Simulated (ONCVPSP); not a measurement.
**An ONCV potential for Es, from input to tests**

Do these settings give a usable potential? It is generated, then checked for transferability, scattering, ghosts and hardness.

Program: ONCVPSP 4.0.1. Reference atom: PBE, scalar-relativistic, spherical and spin-unpolarised. All values are calculated.

## (1) The design

Typed settings, in words:

```json
{
  "element": "einsteinium (Es, Z = 99)",
  "type": "optimised norm-conserving Vanderbilt (ONCV)",
  "frozen core": "[Xe] 4f14 5d10",
  "valence charge": "21",
  "reference configuration": "5f11 6s2 6p6 7s1.75 (charge +0.25)",
  "partial waves": "6s+7s: rc 2.00 bohr, ncon 4, nbas 7, qcut 6.6 1/bohr, 2 projectors; 6p: rc 2.25 bohr, ncon 4, nbas 8, qcut 7 1/bohr, 3 projectors, debl 0.6 Ha; d scattering state at 0.35 Ha: rc 2.20 bohr, ncon 4, nbas 8, qcut 4.5 1/bohr, 2 projectors, debl 2 Ha; 5f: rc 1.20 bohr, ncon 4, nbas 9, qcut 15.1 1/bohr, 2 projectors, debl 1 Ha",
  "local potential": "polynomial inside 1.15 bohr (lpopt 5, dvloc0 0 Ha)",
  "core correction": "Teter function, fcfact 4, rcfact 1.55"
}
```

## (2) The generation run

The input, Es.dat:

```
# ATOM AND REFERENCE CONFIGURATION
# atsym  z   nc   nv     iexc    psfile
  Es 99.00   13    4        4      upf
#
#   n    l    f
    1    0    2.00
    2    0    2.00
    2    1    6.00
    3    0    2.00
    3    1    6.00
    3    2   10.00
    4    0    2.00
    4    1    6.00
    4    2   10.00
    4    3   14.00
    5    0    2.00
    5    1    6.00
    5    2   10.00
    5    3   11.00
    6    0    2.00
    6    1    6.00
    7    0    1.75
#
# PSEUDOPOTENTIAL AND OPTIMIZATION
# lmax
    3
#
#   l,   rc,      ep,       ncon, nbas, qcut
    0    2.00    0.00    4    7    6.60
    1    2.25    0.00    4    8    7.00
    2    2.20    0.35    4    8    4.50
    3    1.20    0.00    4    9   15.10
#
# LOCAL POTENTIAL
# lloc, lpopt,  rc(5),   dvloc0
    4    5    1.15    0.00
#
# VANDERBILT-KLEINMAN-BYLANDER PROJECTORs
# l, nproj, debl
    0    2    0.60
    1    3    0.60
    2    2    2.00
    3    2    1.00
#
# MODEL CORE CHARGE
# icmod, fcfact, rcfact
    3    4.00    1.55
#
# LOG DERIVATIVE ANALYSIS
# epsh1, epsh2, depsh
   -4.00    5.00    0.02
#
# OUTPUT GRID
# rlmax, drl
    6.00    0.01
#
# TEST CONFIGURATIONS
# ncnf
    4
# nvcnf
#   n    l    f
    4
    5    3   11.00
    6    0    2.00
    6    1    6.00
    7    0    2.00
#
    4
    5    3   11.00
    6    0    2.00
    6    1    6.00
    7    0    1.00
#
    4
    5    3   11.00
    6    0    2.00
    6    1    6.00
    7    0    0.00
#
    5
    5    3   11.00
    6    0    2.00
    6    1    6.00
    7    0    1.00
    7    1    1.00
#
```

Run with:

```bash
$ oncvpsp.x < Es.dat > Es.out
```

The output, Es.out (without the consistency checks and plot data):

```text
ONCVPSP  (Optimized Norm-Conservinng Vanderbilt PSeudopotential)
scalar-relativistic version 4.0.1

#   n    l    f        energy (Ha)
    1    0    2.00    -5.1220312E+03
    2    0    2.00    -9.8564874E+02
    2    1    6.00    -7.9387352E+02
    3    0    2.00    -2.5456259E+02
    3    1    6.00    -2.0229146E+02
    3    2   10.00    -1.6241946E+02
    4    0    2.00    -6.7563216E+01
    4    1    6.00    -5.0567351E+01
    4    2   10.00    -3.5379907E+01
    4    3   14.00    -1.9922293E+01
    5    0    2.00    -1.5479209E+01
    5    1    6.00    -1.0057191E+01
    5    2   10.00    -4.8888878E+00
    5    3   11.00    -2.2400555E-01
    6    0    2.00    -2.1954114E+00
    6    1    6.00    -9.5925902E-01
    7    0    1.75    -1.9463150E-01

Reference configufation results
  iterations    37
  all-electron total energy (Ha)   -3.38309811D+04

Begin loop to  construct optimized pseudo wave functions
and semi-local pseudopoentials for all angular momenta

Calculating optimized projector #   1

 for l=   0

    Fraction of norm inside rc  0.946880
    Optimizing pswf for qcut=   6.60 a_B^-1,  ecut=  21.80 Ha
    Residual kinetic energy error=  9.26D-07 Ha

    Energy error per electron        Cutoff
         Ha          eV             Ha
         0.01000     0.27211       11.60
         0.00100     0.02721       15.07
         0.00010     0.00272       17.63
         0.00001     0.00027       19.60

Calculating optimized projector #   2

 for l=   0

    Fraction of norm inside rc  0.054302
    Optimizing pswf for qcut=   6.60 a_B^-1,  ecut=  21.80 Ha
    Residual kinetic energy error=  1.02D-06 Ha

    Energy error per electron        Cutoff
         Ha          eV             Ha
         0.01000     0.27211        9.02
         0.00100     0.02721       13.61
         0.00010     0.00272       16.93
         0.00001     0.00027       19.46

WARNING wellstate: negative energy specified for n= 7 l=  1
WARNING scattering state with energy  0.25000000
WARNING will be used for the first projector

   Wellstate for l =  1  n =  7
     eigenvalue =   0.2500
     asymptotic potential =   0.7500
     half-point radius =  4.1214

   Wellstate for l =  1  n =  8
     eigenvalue =   0.8500
     asymptotic potential =   1.3500
     half-point radius =  5.3193

Calculating optimized projector #   1

 for l=   1

    Fraction of norm inside rc  0.869073
    Optimizing pswf for qcut=   7.01 a_B^-1,  ecut=  24.56 Ha
    Residual kinetic energy error=  2.95D-08 Ha

    Energy error per electron        Cutoff
         Ha          eV             Ha
         0.01000     0.27211        8.36
         0.00100     0.02721       13.70
         0.00010     0.00272       17.03
         0.00001     0.00027       19.54

Calculating optimized projector #   2

 for l=   1

    Fraction of norm inside rc  0.115024
    Optimizing pswf for qcut=   7.01 a_B^-1,  ecut=  24.56 Ha
    Residual kinetic energy error=  5.93D-08 Ha

    Energy error per electron        Cutoff
         Ha          eV             Ha
         0.01000     0.27211        4.92
         0.00100     0.02721       13.34
         0.00010     0.00272       17.15
         0.00001     0.00027       19.97

Calculating optimized projector #   3

 for l=   1

    Fraction of norm inside rc  0.089455
    Optimizing pswf for qcut=   7.01 a_B^-1,  ecut=  24.56 Ha
    Residual kinetic energy error=  1.17D-07 Ha

    Energy error per electron        Cutoff
         Ha          eV             Ha
         0.01000     0.27211        5.32
         0.00100     0.02721       13.74
         0.00010     0.00272       17.70
         0.00001     0.00027       20.56

WARNING wellstate: moderately localized bound state found for n= 6 l=  2
WARNING scattering state with energy  0.05000000
WARNING will be used for the first projector

   Wellstate for l =  2  n =  7
     eigenvalue =   0.0500
     asymptotic potential =   0.5500
     half-point radius = 20.6565

   Wellstate for l =  2  n =  8
     eigenvalue =   2.0500
     asymptotic potential =   2.5500
     half-point radius =  4.2935

Calculating optimized projector #   1

 for l=   2

    Fraction of norm inside rc  0.066162
    Optimizing pswf for qcut=   4.50 a_B^-1,  ecut=  10.13 Ha
    Residual kinetic energy error=  5.83D-06 Ha

    Energy error per electron        Cutoff
         Ha          eV             Ha
         0.01000     0.27211        3.14
         0.00100     0.02721        5.01
         0.00010     0.00272        6.65
         0.00001     0.00027        8.30

Calculating optimized projector #   2

 for l=   2

    Fraction of norm inside rc  0.126661
    Optimizing pswf for qcut=   4.50 a_B^-1,  ecut=  10.13 Ha
    Residual kinetic energy error=  1.64D-04 Ha

    Energy error per electron        Cutoff
         Ha          eV             Ha
         0.01000     0.27211        5.73
         0.00100     0.02721        7.22
         0.00010     0.00272       13.56
         0.00001     0.00027       35.85

   Wellstate for l =  3  n =  6
     eigenvalue =   0.7760
     asymptotic potential =   1.2760
     half-point radius =  4.2488

Calculating optimized projector #   1

 for l=   3

    Fraction of norm inside rc  0.632280
    Optimizing pswf for qcut=  15.12 a_B^-1,  ecut= 114.24 Ha
    Residual kinetic energy error=  2.82D-07 Ha

    Energy error per electron        Cutoff
         Ha          eV             Ha
         0.01000     0.27211       65.81
         0.00100     0.02721       79.63
         0.00010     0.00272       91.24
         0.00001     0.00027      100.03

Calculating optimized projector #   2

 for l=   3

    Fraction of norm inside rc  0.055439
    Optimizing pswf for qcut=  15.12 a_B^-1,  ecut= 114.24 Ha
    Residual kinetic energy error=  2.21D-08 Ha

    Energy error per electron        Cutoff
         Ha          eV             Ha
         0.01000     0.27211       51.56
         0.00100     0.02721       68.50
         0.00010     0.00272       82.51
         0.00001     0.00027       93.71

Construct Vanderbilt / Kleinmman-Bylander projectors

B matrix Hermiticity error, ll=   0
   1   2    2.3084E-04

  Orthonormal projector coefficients  1.4870E+01  1.5821E+00

B matrix Hermiticity error, ll=   1
   1   2    1.4768E-04
   1   3   -1.8987E-04
   2   3    3.3850E-05

  Orthonormal projector coefficients  1.4532E+01  2.4421E+00  2.5833E-01

B matrix Hermiticity error, ll=   2
   1   2    6.5548E-05

  Orthonormal projector coefficients  7.3030E+00  6.2601E-01

B matrix Hermiticity error, ll=   3
   1   2    1.7602E-04

  Orthonormal projector coefficients -7.8893E+00 -2.0339E+00

Model core correction analysis
  based on d2Exc/dn_idn_j

d2excae - all-electron derivatives

   -1.513866D-02   -1.447613D-02   -1.063326D-02   -1.970895D-03
   -1.447600D-02   -2.151946D-02   -1.672317D-02   -1.254736D-03
   -1.063310D-02   -1.672311D-02   -1.944873D-02   -3.590775D-03
   -1.970407D-03   -1.254402D-03   -3.589278D-03   -2.785471D-02

d2excps - pseudofunction derivatives with no core correction

   -2.623157D-02   -2.149825D-02   -1.389172D-02   -2.504967D-03
   -2.149828D-02   -2.296357D-02   -1.767842D-02   -1.401722D-03
   -1.389164D-02   -1.767840D-02   -1.951300D-02   -3.706957D-03
   -2.504498D-03   -1.401398D-03   -3.705455D-03   -2.788354D-02

rms 2nd derivative error    3.932772E-03

rmatch, rhocmatch    0.9376   17.1478

Teter function model core charge with specified parameters

d2excps - pseudofunction derivatives with core correction

   -1.619064D-02   -1.440244D-02   -1.064643D-02   -2.032283D-03
   -1.440240D-02   -1.653658D-02   -1.402939D-02   -1.084433D-03
   -1.064633D-02   -1.402930D-02   -1.699722D-02   -3.568494D-03
   -2.031797D-03   -1.084096D-03   -3.566991D-03   -2.782935D-02

rms 2nd derivative error    1.705452E-03

Pseudoatom total energy -144.960665

Diagnostic tests using Vanderbilt-Kleinman-Bylander pseudopotentials
  1 or more projectors used as specified by nproj input data

   l    rcore       rmatch      e in        delta e   norm test  slope test

   0   2.0043948   2.0652525  -2.1954114   0.0000030   1.0002055   1.0001987
   0   2.0043948   2.0652525  -0.1946315   0.0000024   1.0000347   1.0000278

   1   2.2591386   2.3277309  -0.9592590  -0.0000005   1.0001203   1.0001251
   1   2.2591386   2.3277309   0.2500000   0.0000053   1.0002583   1.0002583
   1   2.2591386   2.3277309   0.8500000   0.0000140   1.0002527   1.0002527

   2   2.2057229   2.2726934   0.0500000   0.0000025   1.0000852   1.0000852
   2   2.2057229   2.2726934   2.0500000   0.0000101   1.0003484   1.0003484

   3   1.2054658   1.2420664  -0.2240056  -0.0000035   1.0002718   1.0002074
   3   1.2054658   1.2420664   0.7759944  -0.0000635   1.0005490   1.0005490

 Testing for bound ghosts
   n   l    E NL Schr. Eq   E Basis Diag.   E Cutoff

       0                       -6.635649     47.44  WARNING - GHOST(-)
   1   0       -2.195408       -2.195405     47.44
   2   0       -0.194629       -0.156478     47.44

   2   1       -0.959260       -0.959254     77.65

   3   2       -0.070689       -0.051596     70.62

   4   3       -0.224009       -0.216398    339.52

 Testing for highly-localized positive-energy ghosts
       l    <radius>/rc     E Basis Diag.   E Cutoff

       1        0.660351        3.950479     77.65  WARNING - GHOST(+)

       2        0.662740        4.450626     70.62  WARNING - GHOST(+)

Test configuration 0

   n   l     f        eae           eps        diff
   1   0  2.0000-5122.03117804
   2   0  2.0000 -985.64873777
   2   1  6.0000 -793.87351583
   3   0  2.0000 -254.56259392
   3   1  6.0000 -202.29146234
   3   2 10.0000 -162.41946455
   4   0  2.0000  -67.56321608
   4   1  6.0000  -50.56735058
   4   2 10.0000  -35.37990670
   4   3 14.0000  -19.92229330
   5   0  2.0000  -15.47920872
   5   1  6.0000  -10.05719062
   5   2 10.0000   -4.88888775
   5   3 11.0000   -0.22400555   -0.22400901   -3.46D-06
   6   0  2.0000   -2.19541144   -2.19540845    3.00D-06
   6   1  6.0000   -0.95925902   -0.95925956   -5.40D-07
   7   0  1.7500   -0.19463150   -0.19462914    2.37D-06

    Total energies and differences
      AE_ref= -3.38309811D+04  AE_tst= -3.38309811D+04  dif=  0.00D+00
      PS_ref= -1.44960665D+02  PS_tst= -1.44960665D+02  dif= -3.13D-13
      PSP excitation error=  3.13D-13

Test configuration 1

   n   l     f        eae           eps        diff
   1   0  2.0000-5121.97361717
   2   0  2.0000 -985.59135241
   2   1  6.0000 -793.81612780
   3   0  2.0000 -254.50536421
   3   1  6.0000 -202.23423365
   3   2 10.0000 -162.36223196
   4   0  2.0000  -67.50596161
   4   1  6.0000  -50.51009204
   4   2 10.0000  -35.32264959
   4   3 14.0000  -19.86505281
   5   0  2.0000  -15.42192796
   5   1  6.0000   -9.99986697
   5   2 10.0000   -4.83148706
   5   3 11.0000   -0.16644394   -0.16644256    1.38D-06
   6   0  2.0000   -2.13750386   -2.13753303   -2.92D-05
   6   1  6.0000   -0.90136860   -0.90138863   -2.00D-05
   7   0  2.0000   -0.14731087   -0.14730784    3.02D-06

    Total energies and differences
      AE_ref= -3.38309811D+04  AE_tst= -3.38310237D+04  dif= -4.27D-02
      PS_ref= -1.44960665D+02  PS_tst= -1.45003365D+02  dif= -4.27D-02
      PSP excitation error=  3.04D-05

Test configuration 2

   n   l     f        eae           eps        diff
   1   0  2.0000-5122.22116131
   2   0  2.0000 -985.83797903
   2   1  6.0000 -794.06276565
   3   0  2.0000 -254.75119408
   3   1  6.0000 -202.48005763
   3   2 10.0000 -162.60807591
   4   0  2.0000  -67.75191116
   4   1  6.0000  -50.75606012
   4   2 10.0000  -35.56860915
   4   3 14.0000  -20.11092834
   5   0  2.0000  -15.66798689
   5   1  6.0000  -10.24613026
   5   2 10.0000   -5.07811278
   5   3 11.0000   -0.41365368   -0.41369063   -3.69D-05
   6   0  2.0000   -2.38642597   -2.38630235    1.24D-04
   6   1  6.0000   -1.14971590   -1.14963398    8.19D-05
   7   0  1.0000   -0.34764370   -0.34765117   -7.46D-06

    Total energies and differences
      AE_ref= -3.38309811D+04  AE_tst= -3.38307789D+04  dif=  2.02D-01
      PS_ref= -1.44960665D+02  PS_tst= -1.44758284D+02  dif=  2.02D-01
      PSP excitation error= -1.58D-04

Test configuration 3

   n   l     f        eae           eps        diff
   1   0  2.0000-5122.50818889
   2   0  2.0000 -986.12352127
   2   1  6.0000 -794.34831960
   3   0  2.0000 -255.03548598
   3   1  6.0000 -202.76433851
   3   2 10.0000 -162.89238817
   4   0  2.0000  -68.03637061
   4   1  6.0000  -51.04054202
   4   2 10.0000  -35.85307439
   4   3 14.0000  -20.39526464
   5   0  2.0000  -15.95254593
   5   1  6.0000  -10.53096650
   5   2 10.0000   -5.36342455
   5   3 11.0000   -0.69914656   -0.69929481   -1.48D-04
   6   0  2.0000   -2.67433431   -2.67401660    3.18D-04
   6   1  6.0000   -1.43517667   -1.43494136    2.35D-04

    Total energies and differences
      AE_ref= -3.38309811D+04  AE_tst= -3.38303202D+04  dif=  6.61D-01
      PS_ref= -1.44960665D+02  PS_tst= -1.44299319D+02  dif=  6.61D-01
      PSP excitation error= -5.14D-04

Test configuration 4

   n   l     f        eae           eps        diff
   1   0  2.0000-5122.04245399
   2   0  2.0000 -985.65959691
   2   1  6.0000 -793.88436236
   3   0  2.0000 -254.57312829
   3   1  6.0000 -202.30199278
   3   2 10.0000 -162.43000516
   4   0  2.0000  -67.57385972
   4   1  6.0000  -50.57800486
   4   2 10.0000  -35.39055800
   4   3 14.0000  -19.93290375
   5   0  2.0000  -15.48996579
   5   1  6.0000  -10.06805042
   5   2 10.0000   -4.89993263
   5   3 11.0000   -0.23540066   -0.23544451   -4.39D-05
   6   0  2.0000   -2.20793705   -2.20778694    1.50D-04
   6   1  6.0000   -0.97122748   -0.97107927    1.48D-04
   7   0  1.0000   -0.18901354   -0.18902750   -1.40D-05
   7   1  1.0000   -0.06072727   -0.06072226    5.01D-06

    Total energies and differences
      AE_ref= -3.38309811D+04  AE_tst= -3.38309016D+04  dif=  7.95D-02
      PS_ref= -1.44960665D+02  PS_tst= -1.44881132D+02  dif=  7.95D-02
      PSP excitation error= -8.08D-05
```

Run time: 5.8 s. Hardware: 1 thread, shared host.

The projector energies used in the p channel were -0.959, 0.250, 0.850 Ha; the program set a typed value aside. The projector energies used in the d channel were 0.050, 2.050 Ha; the program set a typed value aside.

Partial waves on a coarse radial grid (AE all-electron, PS pseudo):

```csv
r (bohr),5f AE,5f PS
0.113,-0.2956,0.0042
0.225,-0.5140,0.0559
0.338,-0.1705,0.2181
0.450,0.3131,0.4793
0.563,0.6919,0.7526
0.675,0.9082,0.9399
0.788,0.9960,1.0154
0.900,0.9992,1.0071
1.013,0.9547,0.9559
1.125,0.8873,0.8871
1.238,0.8103,0.8100
1.350,0.7331,0.7329
1.463,0.6586,0.6585
1.575,0.5903,0.5901
1.688,0.5276,0.5275
1.800,0.4718,0.4716
1.913,0.4215,0.4214
2.025,0.3772,0.3771
2.138,0.3376,0.3375
2.250,0.3029,0.3028
2.363,0.2718,0.2718
2.475,0.2446,0.2445
2.588,0.2203,0.2202
2.700,0.1989,0.1988
2.813,0.1797,0.1796
2.925,0.1627,0.1627
```

Densities times 4π (e/bohr³); a dash where the program caps the true core:

```csv
r (bohr),pseudo valence,true core,model core
0.113,0.6153,–,67.29
0.338,5.916,–,57.76
0.563,22.37,–,42.38
0.788,22.37,44.76,26.31
1.013,14.44,10.22,13.58
1.238,8.799,2.054,5.657
1.463,5.163,0.4025,1.803
1.688,2.892,0.07931,0.3949
1.913,1.572,0.01586,0.0445
2.138,0.8569,0.00322,0.0003382
2.363,0.4838,0.0006631,0.00134
2.588,0.2887,0.0001383,0.0008205
2.813,0.1837,2.918e-05,4.941e-05
```

## (3) The configuration tests of the same run

The tests as a table, with energies relative to 5f11 6s2 6p6 7s1.75.

```tsv
valence configuration	charge	ΔE all-electron (eV)	error AE − PS (meV)
5f11 6s2 6p6 7s2	0	-1.161	+0.8
5f11 6s2 6p6 7s1	+1	5.503	-4.3
5f11 6s2 6p6 7s0	+2	17.982	-14
5f11 6s2 6p6 7s1 7p1	0	2.162	-2.2
```

## (4) Logarithmic derivatives

Taken from the files of the generation run. The phase is arctan(r·R′/R) of the radial function R, unwrapped, with energies in Ha. A pole is an energy at which the radial function vanishes at the test radius. The pseudo phase is shifted by a multiple of π to meet the all-electron one at the reference energy. Levels narrower than the energy grid can be missing from the poles. The last column is the largest difference on the grid between −0.5 and +0.5 Ha.

| channel | radius (bohr) | reference (Ha) | poles AE | poles PS | window around the reference with phases within 0.05 rad (Ha) | largest difference near zero (rad) |
| --- | --- | --- | --- | --- | --- | --- |
| s | 2.03 | -0.19 | -1.86, 4.97 | -1.86, 4.87 | the whole range | 0.000 |
| p | 2.29 | -0.96 | -0.52, 4.78 | -0.52, 4.79 | the whole range | 0.000 |
| d | 2.23 | 0.05 | 1.39 | 1.39, 4.53 | below 3.3 | 0.001 |
| f | 1.22 | -0.22 | 2.00 | 2.00 | the whole range | 0.000 |

Phases (rad) along the scan:

```csv
E (Ha),d AE,d PS,f AE,f PS
-3.98,1.374,1.372,1.085,1.085
-3.50,1.355,1.355,1.017,1.016
-3.02,1.332,1.331,0.917,0.917
-2.54,1.300,1.300,0.763,0.763
-2.06,1.254,1.253,0.507,0.507
-1.58,1.177,1.176,0.083,0.083
-1.10,1.025,1.024,-0.459,-0.459
-0.62,0.602,0.601,-0.888,-0.888
-0.14,-0.567,-0.567,-1.149,-1.149
0.34,-1.227,-1.227,-1.308,-1.308
0.82,-1.443,-1.444,-1.413,-1.413
1.30,-1.554,-1.554,-1.489,-1.489
1.78,-1.635,-1.635,-1.548,-1.548
2.26,-1.717,-1.717,-1.597,-1.597
2.74,-1.834,-1.836,-1.640,-1.640
3.22,-2.090,-2.114,-1.681,-1.681
3.70,-3.039,-3.345,-1.722,-1.722
4.18,-4.133,-4.386,-1.764,-1.764
4.66,-4.422,-4.982,-1.812,-1.812
```

## (5) Plane-wave cutoff and ghosts

Read off the output, the cutoffs (Ha) at which the residual kinetic energy of the hardest occupied pseudo-wave falls to 1 and 0.1 mHa per electron: 80 Ha and 91 Ha.

The program's own ghost test: GHOST(-) flagged for s at -180.6 eV; GHOST(+) flagged for p at 107.5 eV, d at 121.1 eV.

Cutoff (Ha) at which the first wave of each channel reaches a given error (Ha per electron):

```csv
error,s,p,d,f
1.0e-02,11.6,8.4,3.1,65.8
3.2e-03,13.4,11.5,4.1,73.3
1.0e-03,15.1,13.7,5.0,79.6
3.2e-04,16.3,15.5,5.9,86.0
1.0e-04,17.6,17.0,6.7,91.2
3.2e-05,18.7,18.4,7.4,95.9
1.0e-05,19.6,19.5,8.3,100.0
```

## (6) Results

```
                                                quantity                                           value
  cutoffs for 1 and 0.1 mHa per electron, occupied waves                                 80 Ha and 91 Ha
                                            bound ghosts                                 s at -180.57 eV
                                          GHOST(+) flags                        p at 107 eV, d at 121 eV
                            largest test error (AE − PS)                   -14 meV, for 5f11 6s2 6p6 7s0
largest phase difference near zero energy, channels read                                       0.001 rad
 rms error of d²Exc/dn², without and with the model core                               3.93 and 1.71 mHa
                 projector energies reset by the program  p: -0.959, 0.250, 0.850 Ha; d: 0.050, 2.050 Ha
```

**Reading.** A bound ghost (s) makes it unfit for use: electrons can fall into a state that the atom doesn't have. The worst unpolarised test, 5f11 6s2 6p6 7s0, is off by 14 meV on 18.0 eV; by total energies transferability rates as good. Atomic tests can pass in spite of a ghost, since they solve only for the levels asked. It counts as very hard, with 80 Ha needed at the looser tolerance. At the looser tolerance the 5f wave is the slowest; 6s needs 15 Ha. Near zero energy the phases of the channels with partial waves agree within 0.001 rad. The program also flags highly localised states, GHOST(+) (p, d). All of this concerns the isolated atom, not yet a solid.
